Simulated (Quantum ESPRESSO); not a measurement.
# HfGe (P4/mmm) in Quantum ESPRESSO: single point with PBE

Aim: the single point of HfGe with PBE.

Everything below comes from runs of Quantum ESPRESSO 7.5. Logs are shortened: lines on timing, memory, paths and dates and some standing lists are left out, and cuts for length are marked.

### Step 1. The structure

The structure is tetragonal, space group P4/mmm (No. 123). Conventional cell: a = 3.220 Å, b = 3.220 Å, c = 4.108 Å, α = 90.00°, β = 90.00°, γ = 90.00°. Hf (site symmetry 4/mmm) has 4 Ge at 2.28 Å as nearest neighbours. Ge (site symmetry 4/mmm) has 4 Hf at 2.28 Å as nearest neighbours.

The cell was built by a generator and needn't be a form met in nature.

### Step 2. Single point, PBE

Contents of run.py:

```python
import numpy as np
from ase.calculators.espresso import Espresso, EspressoProfile
from ase.io import read

atoms = read('POSCAR')

input_data = {
    'control': {'calculation': 'scf', 'prefix': 'pwscf', 'outdir': './tmp', 'tprnfor': True, 'tstress': True, 'disk_io': 'nowf'},
    'system': {'ecutwfc': 60.0, 'ecutrho': 440.0, 'nbnd': 20, 'occupations': 'smearing', 'smearing': 'fd', 'degauss': 0.00367493},
    'electrons': {'conv_thr': 4e-10, 'electron_maxstep': 120, 'mixing_beta': 0.5},
}
pseudopotentials = {'Hf': 'Hf-sp.oncvpsp.upf', 'Ge': 'ge_pbe_v1.4.uspp.F.UPF'}
profile = EspressoProfile(command='pw.x', pseudo_dir='pseudo')
dft = Espresso(profile=profile, input_data=input_data, pseudopotentials=pseudopotentials, kpts=(8, 8, 7), koffset=(0, 0, 0))
atoms.calc = dft

print(f'energy {atoms.get_potential_energy():.8f} eV')
print('forces (eV/A)')
print(np.round(atoms.get_forces(), 6))
print('stress (eV/A^3, Voigt)')
print(np.round(atoms.get_stress(), 8))
print(f'Fermi level {dft.get_fermi_level():.4f} eV')
```

Contents of POSCAR:

```
HfGe
1.0
    3.2196660000      0.0000000000      0.0000000000
    0.0000000000      3.2196660000      0.0000000000
    0.0000000000      0.0000000000      4.1084277000
Hf Ge
1 1
Direct
    0.5000000000      0.5000000000      0.0000000000
    0.0000000000      0.0000000000      0.0000000000
```

Potentials or basis: SSSP 1.3 efficiency PBE.

Launch:

```
> OMP_NUM_THREADS=1 python run.py
```

Standard output:

```text
energy -4437.91293207 eV
forces (eV/A)
[[0. 0. 0.]
 [0. 0. 0.]]
stress (eV/A^3, Voigt)
[-0.58483335 -0.58483335  0.00984357 -0.         -0.         -0.        ]
Fermi level 11.4974 eV
```

espresso.pwi:

```text
&CONTROL
   calculation      = 'scf'
   tstress          = .true.
   tprnfor          = .true.
   outdir           = './tmp'
   prefix           = 'pwscf'
   disk_io          = 'nowf'
   pseudo_dir       = 'pseudo'
/
&SYSTEM
   nbnd             = 20
   ecutwfc          = 60.0
   ecutrho          = 440.0
   occupations      = 'smearing'
   degauss          = 0.00367493
   smearing         = 'fd'
   ntyp             = 2
   nat              = 2
   ibrav            = 0
/
&ELECTRONS
   electron_maxstep = 120
   conv_thr         = 4e-10
   mixing_beta      = 0.5
/
&IONS
/
&CELL
/
&FCP
/
&RISM
/
ATOMIC_SPECIES
Hf 178.49 Hf-sp.oncvpsp.upf
Ge 72.63 ge_pbe_v1.4.uspp.F.UPF

K_POINTS automatic
8 8 7  0 0 0

CELL_PARAMETERS angstrom
3.21966600000000 0.00000000000000 0.00000000000000
0.00000000000000 3.21966600000000 0.00000000000000
0.00000000000000 0.00000000000000 4.10842770000000

ATOMIC_POSITIONS angstrom
Hf 1.6098330000 1.6098330000 0.0000000000  
Ge 0.0000000000 0.0000000000 0.0000000000
```

espresso.pwo:

```text
This program is part of the open-source Quantum ESPRESSO suite
     for quantum simulation of materials; please cite
         "P. Giannozzi et al., J. Phys.:Condens. Matter 21 395502 (2009);
         "P. Giannozzi et al., J. Phys.:Condens. Matter 29 465901 (2017);
         "P. Giannozzi et al., J. Chem. Phys. 152 154105 (2020);
     in publications or presentations arising from this work. More details at

Warning: card &CELL ignored
Warning: card &FCP ignored
Warning: card &RISM ignored

     Message from routine setup:
     using ibrav=0 with symmetry is DISCOURAGED, use correct ibrav instead

     G-vector sticks info
     --------------------
     sticks:   dense  smooth     PW     G-vecs:    dense   smooth      PW
     Sum        1305     709    221                44835    18051    3089

     Using Slab Decomposition

     bravais-lattice index     =            0
     lattice parameter (alat)  =       6.0843  a.u.
     unit-cell volume          =     287.4047 (a.u.)^3
     number of atoms/cell      =            2
     number of atomic types    =            2
     number of electrons       =        26.00
     number of Kohn-Sham states=           20
     kinetic-energy cutoff     =      60.0000  Ry
     charge density cutoff     =     440.0000  Ry
     scf convergence threshold =      4.0E-10
     mixing beta               =       0.5000
     number of iterations used =            8  plain     mixing
     Exchange-correlation=  SLA  PW   PBX  PBC
                           (   1   4   3   4   0   0   0)

     celldm(1)=   6.084287  celldm(2)=   0.000000  celldm(3)=   0.000000
     celldm(4)=   0.000000  celldm(5)=   0.000000  celldm(6)=   0.000000

     crystal axes: (cart. coord. in units of alat)
               a(1) = (   1.000000   0.000000   0.000000 )
               a(2) = (   0.000000   1.000000   0.000000 )
               a(3) = (   0.000000   0.000000   1.276042 )

     reciprocal axes: (cart. coord. in units 2 pi/alat)
               b(1) = (  1.000000  0.000000  0.000000 )
               b(2) = (  0.000000  1.000000  0.000000 )
               b(3) = (  0.000000  0.000000  0.783674 )

     PseudoPot. # 1 for Hf read from file:
     Hf-sp.oncvpsp.upf
     Pseudo is Norm-conserving + core correction, Zval = 12.0
     Generated using ONCVPSP code by D. R. Hamann
     Using radial grid of 1656 points,  8 beta functions with:
                l(1) =   0
                l(2) =   0
                l(3) =   1
                l(4) =   1
                l(5) =   2
                l(6) =   2
                l(7) =   3
                l(8) =   3

     PseudoPot. # 2 for Ge read from file:
     ge_pbe_v1.4.uspp.F.UPF
     Pseudo is Ultrasoft + core correction, Zval = 14.0
     Generated by new atomic code, or converted to UPF format
     Using radial grid of  873 points,  6 beta functions with:
                l(1) =   0
                l(2) =   0
                l(3) =   1
                l(4) =   1
                l(5) =   2
                l(6) =   2
     Q(r) pseudized with  8 coefficients,  rinner =    1.400   1.400   1.400
                                                       1.400   1.400

     atomic species   valence    mass     pseudopotential
     Hf               12.00   178.49000     Hf( 1.00)
     Ge               14.00    72.63000     Ge( 1.00)

     16 Sym. Ops., with inversion, found

   Cartesian axes

     site n.     atom                  positions (alat units)
         1        Hf     tau(   1) = (   0.5000000   0.5000000   0.0000000  )
         2        Ge     tau(   2) = (   0.0000000   0.0000000   0.0000000  )

     number of k points=    60  Fermi-Dirac smearing, width (Ry)=  0.0037
                       cart. coord. in units 2pi/alat
        k(    1) = (   0.0000000   0.0000000   0.0000000), wk =   0.0044643
        k(    2) = (   0.0000000   0.0000000   0.1119534), wk =   0.0089286
        k(    3) = (   0.0000000   0.0000000   0.2239067), wk =   0.0089286
        k(    4) = (   0.0000000   0.0000000   0.3358601), wk =   0.0089286
        k(    5) = (   0.0000000   0.1250000   0.0000000), wk =   0.0178571
        k(    6) = (   0.0000000   0.1250000   0.1119534), wk =   0.0357143
[... 52 lines left out ...]
        k(   59) = (  -0.5000000  -0.5000000   0.2239067), wk =   0.0089286
        k(   60) = (  -0.5000000  -0.5000000   0.3358601), wk =   0.0089286

     Dense  grid:    44835 G-vectors     FFT dimensions: (  45,  45,  54)

     Smooth grid:    18051 G-vectors     FFT dimensions: (  32,  32,  40)

     Initial potential from superposition of free atoms

     starting charge      25.9973, renormalised to      26.0000
     Starting wfcs are   19 randomized atomic wfcs +    1 random wfcs

     Self-consistent Calculation

     iteration #  1     ecut=    60.00 Ry     beta= 0.50
     Davidson diagonalization with overlap
     ethr =  1.00E-02,  avg # of iterations =  4.9

     total energy              =    -326.15126906 Ry
     estimated scf accuracy    <       0.28815031 Ry

     iteration #  2     ecut=    60.00 Ry     beta= 0.50
     Davidson diagonalization with overlap
     ethr =  1.11E-03,  avg # of iterations =  2.6

     total energy              =    -326.17821579 Ry
     estimated scf accuracy    <       0.01337288 Ry

     iteration #  3     ecut=    60.00 Ry     beta= 0.50
     Davidson diagonalization with overlap
     ethr =  5.14E-05,  avg # of iterations =  4.2
[... 36 lines left out ...]
     total energy              =    -326.18061278 Ry
     estimated scf accuracy    <       0.00000002 Ry

     iteration #  9     ecut=    60.00 Ry     beta= 0.50
     Davidson diagonalization with overlap
     ethr =  9.06E-11,  avg # of iterations =  3.7

     total energy              =    -326.18061279 Ry
     estimated scf accuracy    <          3.0E-09 Ry

     iteration # 10     ecut=    60.00 Ry     beta= 0.50
     Davidson diagonalization with overlap
     ethr =  1.14E-11,  avg # of iterations =  2.0

     End of self-consistent calculation

          k = 0.0000 0.0000 0.0000 (  2291 PWs)   bands (ev):

   -49.5489 -18.6629 -18.2763 -18.2763 -12.2358 -12.1369 -12.0277 -11.9893
   -11.9893   0.6483   9.9570  10.0623  11.5065  15.0136  15.0136  15.0675
    15.6847  15.6847  20.8265  22.7819

          k = 0.0000 0.0000 0.1120 (  2275 PWs)   bands (ev):

   -49.5488 -18.6681 -18.2760 -18.2760 -12.2358 -12.1369 -12.0270 -11.9895
   -11.9895   0.7154   9.5155   9.9782  12.0972  14.8657  14.8657  15.0726
    15.7888  15.7888  21.2981  22.4160

          k = 0.0000 0.0000 0.2239 (  2247 PWs)   bands (ev):

   -49.5486 -18.6797 -18.2753 -18.2753 -12.2358 -12.1368 -12.0257 -11.9898
   -11.9898   0.8745   8.7116  10.0269  13.1462  14.6162  14.6162  15.0841
    15.9453  15.9453  20.8245  22.7771
[... 307 lines left out ...]
          k = 0.3750-0.5000 0.2239 (  2254 PWs)   bands (ev):

   -49.5103 -18.7299 -18.6567 -18.5962 -12.1414 -12.0086 -12.0083 -12.0072
   -11.9908   3.0854  10.1079  10.3154  11.4173  11.8074  13.7389  14.1781
    17.9265  19.2277  20.3072  21.0285

          k = 0.3750-0.5000 0.3359 (  2234 PWs)   bands (ev):

   -49.5102 -18.7289 -18.6558 -18.6039 -12.1413 -12.0088 -12.0085 -12.0077
   -11.9898   3.1646  10.0057  10.3591  11.3677  11.4632  13.7005  15.0419
    17.4701  18.1073  20.2120  22.0876

          k =-0.5000-0.5000 0.0000 (  2252 PWs)   bands (ev):

   -49.5079 -18.7027 -18.7027 -18.5741 -12.1846 -12.0117 -12.0117 -12.0108
   -12.0048   2.7187  11.0272  11.0272  12.2872  12.2872  12.5309  14.2527
    18.0903  18.0940  18.8305  20.4642

          k =-0.5000-0.5000 0.1120 (  2240 PWs)   bands (ev):

   -49.5078 -18.7021 -18.7021 -18.5783 -12.1846 -12.0120 -12.0120 -12.0102
   -12.0048   2.7558  11.0326  11.0326  12.1638  12.1638  12.8574  13.7075
    18.0868  18.0969  19.6151  20.8715

          k =-0.5000-0.5000 0.2239 (  2240 PWs)   bands (ev):

   -49.5076 -18.7009 -18.7009 -18.5878 -12.1846 -12.0127 -12.0127 -12.0089
   -12.0048   2.8422  11.0464  11.0464  11.9083  11.9083  12.8086  13.8031
    18.0488  18.1033  20.8691  21.0433

          k =-0.5000-0.5000 0.3359 (  2240 PWs)   bands (ev):

   -49.5075 -18.7000 -18.7000 -18.5954 -12.1845 -12.0132 -12.0132 -12.0078
   -12.0048   2.9148  11.0600  11.0600  11.7196  11.7196  12.2440  15.1578
    17.6788  18.1085  18.8834  21.9637

     the Fermi energy is    11.4974 ev

!    total energy              =    -326.18061279 Ry
     estimated scf accuracy    <          3.1E-10 Ry
     smearing contrib. (-TS)   =      -0.00100667 Ry
     internal energy E=F+TS    =    -326.17960613 Ry

     The total energy is F=E-TS. E is the sum of the following terms:
     one-electron contribution =    -196.58999229 Ry
     hartree contribution      =     116.49564749 Ry
     xc contribution           =     -87.39137947 Ry
     ewald contribution        =    -158.69388185 Ry

     convergence has been achieved in  10 iterations

     Forces acting on atoms (cartesian axes, Ry/au):

     atom    1 type  1   force =     0.00000000    0.00000000    0.00000000
     atom    2 type  2   force =     0.00000000    0.00000000    0.00000000

     Total force =     0.000000     Total SCF correction =     0.000000

     Computing stress (Cartesian axis) and pressure

          total   stress  (Ry/bohr**3)                   (kbar)     P=      619.41
   0.00636964   0.00000000   0.00000000          937.01        0.00        0.00
   0.00000000   0.00636964   0.00000000            0.00      937.01        0.00
   0.00000000   0.00000000  -0.00010721            0.00        0.00      -15.77

=------------------------------------------------------------------------------=
   JOB DONE.
=------------------------------------------------------------------------------=
```

It took 45 s on 1 thread of Arm Neoverse V1, shared host; peak memory 0.25 GiB.

Results:

```yaml
Free_energy: -4437.9133 eV
Pressure: 61.9 GPa
Band_gap_on_the_k_mesh: none (metal or under the smearing width)
```

Caveat: the pressure on the cell as given is tens of GPa.

### Step 3. The reference run

An earlier run on the cell as given: functional PBE; potentials or basis SSSP 1.3 efficiency PBE; cutoff 816 eV; density cutoff 5987 eV; k mesh 8 × 8 × 7; occupations fermi-dirac, width 0.05 eV; no spin polarisation.

- Pressure: 61.9 GPa
- Band gap on the k mesh: none (metal or under the smearing width)
